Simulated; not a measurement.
# C3H8AlN: single point in a Gaussian basis

The task is a single point in a Gaussian basis, for C3H8AlN.

Program: the Python package of the program. Level of theory: r2SCAN/def2-SVP. These are calculated values, not measurements.

### Step 1. The structure

Bond lengths: C1–C2 1.481 Å, C2–C3 1.510 Å, C2–N4 1.514 Å, C2–Al5 1.908 Å, N4–Al5 1.923 Å, C1–H6 1.117 Å, C1–H7 1.079 Å, C1–H8 1.172 Å, C3–H9 1.149 Å, C3–H10 1.148 Å, C3–H11 1.090 Å, N4–H12 0.992 Å, Al5–H13 1.615 Å. Angles (14 of 24 angles, heavy atoms first): C1–C2–C3 113.1°, C1–C2–N4 115.8°, C1–C2–Al5 119.9°, C3–C2–N4 112.8°, C3–C2–Al5 119.7°, N4–C2–Al5 67.2°, C2–N4–Al5 66.2°, C2–Al5–N4 46.6°, C2–C1–H6 111.9°, C2–C1–H7 112.7°, C2–C1–H8 108.6°, C2–C3–H9 110.5°, C2–C3–H10 112.1°, C2–C3–H11 112.2°.

No structure file is read: the coordinates are typed or built in the script.

### Step 2. The code

The input, run_energy.py:

```python
# -*- coding: utf-8 -*-
"""Single point of C3H8AlN in a Gaussian basis."""

import sys

import dft as az
from ase import Atoms
import numpy as np
import pandas as pd

atoms = Atoms(["C", "C", "C", "N", "Al", "H", "H", "H", "H", "H", "H", "H", "H"], positions=[
    [-1.4993, -0.1949, -0.1641],
    [-0.0413, 0.0547, -0.0858],
    [0.724, -1.0903, 0.5325],
    [0.6065, 0.5783, -1.3506],
    [0.6103, 1.8379, 0.1019],
    [-1.9786, -0.1843, 0.8448],
    [-1.7381, -1.0995, -0.7011],
    [-2.0011, 0.6959, -0.7364],
    [0.4004, -1.2491, 1.624],
    [1.8465, -0.8656, 0.612],
    [0.599, -2.0189, -0.0249],
    [1.5394, 0.2567, -1.4559],
    [0.9526, 3.2443, 0.8183],
])
mol = az.Crystal.molecule_from_ase(atoms)

calculation = (
    mol.calculation()
    .basis(gaussian="def2-SVP")  # the orbital basis, by name
    .functional("r2scan")
    .forces()
)
try:
    data = calculation.run().report
except az.DftError as error:
    sys.exit(f"{type(error).__name__}: {error}")

print(f"E = {data['free_energy_ev']:.6f} eV = {data['free_energy_ev'] / 27.211386246:.7f} Ha")
print("converged:", data["converged"], " doubts:", data["published_state_doubts"] or "none")

field = data["mean_field"]
print("<S^2> =", round(abs(field["state"]["spin_squared"]), 4), " all-electron relativity setting:", field["relativity"])
print("passes:", field["passes"])
if "symmetry" in field:
    print("occupied orbitals by irrep:", field["symmetry"]["occupied"])

symbols = [site.symbol for site in mol.cartesian_sites]
print("forces (eV/A)")
for symbol, f in zip(symbols, data["forces_ev_ang"]):
    print(f"  {symbol:2s} {f[0]:9.4f} {f[1]:9.4f} {f[2]:9.4f}")

charges = data["charge_distribution"]
table = pd.DataFrame({"atom": symbols, "mulliken": charges["mulliken_charges_e"], "lowdin": charges["lowdin_charges_e"]})
print(table.round(3).to_string())
print("dipole (e A):", np.round(charges["dipole_moment_e_ang"], 4) + 0.0)
```

### Step 3. What the engine is handed

The package turns the script's settings into the engine's input:

```yaml
crystal:
  periodic: [false, false, false]
  atoms:
    - { symbol: C, position_ang: [-1.4993, -0.1949, -0.1641] }
    - { symbol: C, position_ang: [-0.0413, 0.0547, -0.0858] }
    - { symbol: C, position_ang: [0.724, -1.0903, 0.5325] }
    - { symbol: "N", position_ang: [0.6065, 0.5783, -1.3506] }
    - { symbol: Al, position_ang: [0.6103, 1.8379, 0.1019] }
    - { symbol: H, position_ang: [-1.9786, -0.1843, 0.8448] }
    - { symbol: H, position_ang: [-1.7381, -1.0995, -0.7011] }
    - { symbol: H, position_ang: [-2.0011, 0.6959, -0.7364] }
    - { symbol: H, position_ang: [0.4004, -1.2491, 1.624] }
    - { symbol: H, position_ang: [1.8465, -0.8656, 0.612] }
    - { symbol: H, position_ang: [0.599, -2.0189, -0.0249] }
    - { symbol: H, position_ang: [1.5394, 0.2567, -1.4559] }
    - { symbol: H, position_ang: [0.9526, 3.2443, 0.8183] }
basis:
  gaussian:
    orbitals: def2-SVP
hamiltonian:
  xc: r2scan
output:
  forces: true
```

### Step 4. Running it

Started as:

```
> python run_energy.py
```

Standard output:

```text
E = -11317.212372 eV = -415.8998836 Ha
converged: True  doubts: none
<S^2> = 0.0  all-electron relativity setting: none
passes: {'evaluations': 18, 'products': 13}
occupied orbitals by irrep: [{'A': 23}, {'A': 23}]
forces (eV/A)
  C    -1.5949    2.4257   -0.5183
  C     1.1830   -0.2667    0.8317
  C     0.9813    0.5411    2.0905
  N    -1.4399    2.3012    1.0561
  Al   -0.1210   -0.1076   -0.7225
  H     0.2951   -0.2772   -0.4363
  H    -0.3437   -0.8868   -0.4525
  H     0.6099   -1.4860    0.7518
  H     0.2289   -0.0616   -1.3161
  H    -1.1251   -0.3018   -0.2318
  H    -0.0502   -0.5185   -0.2631
  H     1.2907   -0.9750   -0.3488
  H     0.0858   -0.3868   -0.4408
   atom  mulliken  lowdin
0     C     0.090   0.026
1     C    -0.411  -0.255
2     C     0.033   0.023
3     N    -0.391   0.015
4    Al     0.515   0.247
5     H     0.039   0.014
6     H     0.016  -0.010
7     H     0.024   0.029
8     H     0.044   0.022
9     H     0.003   0.011
10    H     0.034  -0.004
11    H     0.113  -0.020
12    H    -0.109  -0.097
dipole (e A): [0.2308 0.1361 0.308 ]
```

Wall time 5.6 s (1 thread of AMD EPYC 9B14 (Zen 4), shared host); peak memory 0.29 GiB.

### Step 5. The run's own record

From the engine's report, whether the script printed it or not:

```
             item         value
SCF cycles in all            20
         orbitals           114
total energy (eV)  -11317.21237
```

### Step 6. Outcome

```
     quantity           value
 total energy  -11317.2124 eV
largest force      2.949 eV/Å
dipole moment          1.96 D
```

What this shows: Forces reach 2.95 eV/Å, so the atoms aren't at rest. What to keep in mind:
- The geometry is a force-field or estimated start, not a minimum of this method, and the basis set is short of its limit.
- The Löwdin charges here are taken after orthogonalising the functions within each atom; they differ from plain Löwdin charges, and their signs can be unphysical.
